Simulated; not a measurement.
# CaBW: one candidate of a structure search, part 2 of 2

Aim: relax a trial structure of CaBW and see where it ends.

DFT PBE, scalar-relativistic, plane waves, PAW.

## (4) Final relaxation

The end of the coarse run is made exact in the group found at a tolerance of 0.06 Å and reduced to its primitive cell.

File input.yaml:

```yaml
crystal:
  lattice:
    - [-1.8211634599, 1.8211634599, 3.8495450409]
    - [1.8211634599, -1.8211634599, 3.8495450409]
    - [1.8211634599, 1.8211634599, -3.8495450409]
  atoms:
    - { symbol: Ca, position: [0.25, 0.75, 0.5] }
    - { symbol: B, position: [0.75, 0.25, 0.5] }
    - { symbol: W, position: [0.0, 0.0, 0.0] }
basis:
  ecutwfc: 420
kpoints:
  mp_grid: { grid: [18, 18, 18] }
hamiltonian:
  xc: pbe
scf:
  occupations: { method: gaussian, width: 0.1 }
output:
  forces: true
  stress: true
  eigenvalues: true
relax:
  adjacent_minimum: "off"
  f_tol: 0.01
  max_steps: 80
  cell: { stress_tol: 0.05 }
```

Run with:

```sh
$ dft run input.yaml --threads 1 --pin off --max-ram 2560MiB --backend cpu --events-out ev --progress --plain --runs-dir out
```

The program printed, shortened:

```text
Warning: RAYON_NUM_THREADS=1 ignored (pool sized by the plan → 1); use --threads N
[...]
Pseudopotentials: kind: paw
Pseudopotential: Ca, paw, valence charge 10, recommended cutoff 420 eV (normal), Ca.paw
Pseudopotential: B, paw, valence charge 3, recommended cutoff 420 eV (normal), B.paw
Pseudopotential: W, paw, valence charge 14, recommended cutoff 420 eV (normal), W.paw
Functional definition: PBE
[...]
Crystal: 3 atoms, lattice volume = 51.070 Å³
Basis set: ecut = 420 eV, 1001 PW (Γ), exchange–correlation on 64×64×64 points (8 copies of the dense FFT grid, shifted against one another)
Bands: 18, of which v1, the nominal top of the filled ones, is band 14 counted from 1 (13 counted from 0)
Symmetry: 8 space group operations
Space group: I-4m2 (ITA 119), of the structure as read, at distance tolerance 3.7e-5 Å
k-points: 480 of 5832 (time reversal used)
[...]
        0.000000      -0.013775      -0.000000
        0.000000      -0.000000      -0.005185
  P = ⅓ Tr σ = -0.0109 GPa (-0.109 kbar)
--- Band table (eV; the first three rows and the last of 480) ---
  k-point 0: bands = ["-61.9909", "-27.3054", "-26.2982", "-26.2982", "-26.1621", "-8.6786", "-8.4114", "-8.4114", "3.8533", "9.3149", "9.6108", "10.8432", "10.8432", "12.4481", "14.0131", "14.4593", "15.1210", "15.4053"]
[...]
--- Relaxed structure (2 steps of the walk, 2 accepted, 1 SCFs on fresh bases) ---
  F+E_penalty+E_count = -12352.16605913 eV   max|allowed force component| = 1.503e-16 eV/Å   (the final SCF, on the basis selected at the relaxed cell)
  cell:  # Å, volume = 51.1890 Å³
    - [-1.820414539567413, 1.820414539567413, 3.8616749004249784]
    - [1.820414539567413, -1.820414539567413, 3.8616749004249784]
    - [1.820414539567413, 1.820414539567413, -3.8616749004249784]
  atoms:
    - { symbol: Ca, position: [0.2500000000000001, 0.75, 0.5] }
    - { symbol: B, position: [0.75, 0.2500000000000001, 0.5] }
    - { symbol: W, position: [1.6845419494982538e-35, 7.2406675281763015e-34, 7.90942238825017e-34] }
```

Run time: 97 s. Hardware: 1 thread of Intel Xeon 6975P-C (Granite Rapids), shared host; peak memory 0.85 GiB.

Step by step:

```csv
step,energy from step 1 (eV/cell),largest force component (eV/Å),pressure (GPa),volume (Å³)
1,0.0000,0.0000,0.18,51.07
2,-0.0002,0.0000,-0.01,51.19
3,-0.0002,0.0000,-0.01,51.19
```

Step 1 is the start. Step 3 repeats the geometry before it on a plane-wave basis chosen anew for that cell, so its energy need not be comparable with the rows above.

Lengths and angles in the start's conventional setting:

|  | before | after | change |
| --- | --- | --- | --- |
| a (Å) | 3.642 | 3.641 | 0.0 % |
| b (Å) | 3.642 | 3.641 | 0.0 % |
| c (Å) | 7.699 | 7.723 | +0.3 % |
| volume (Å³/atom) | 17.02 | 17.06 | +0.2 % |
| shortest distance (Å) | 2.576 | 2.574 | 0.0 % |
| space group (0.01 Å) | I-4m2 | I-4m2 | same |

Forces and stress were held to the start's 8 operations: a distortion of lower symmetry was not tested.

## (5) Outcome

The summary covers parts 1 to 2. Changes of volume or cell count from the first structure of part 1.

| quantity | value |
| --- | --- |
| symmetry at the end (tolerance 0.05 Å) | space group I-4m2 (No. 119) |
| conventional cell | a = 3.641 Å, b = 3.641 Å, c = 7.723 Å, α = 90.00°, β = 90.00°, γ = 90.00° |
| volume | 17.06 Å³/atom |
| energy over the elements | +1.82 eV/atom |
| gap on the mesh | none (metal) |

In words: The symmetry goes from space group F222 (No. 22) to space group I-4m2 (No. 119), and the volume per atom grows by 43.2 % from the first guess. The formation energy is positive, so the separate elements lie lower. No finished test with a distortion of lower symmetry is shown, so the end may be a saddle point. The runs treat W without spin-orbit coupling.
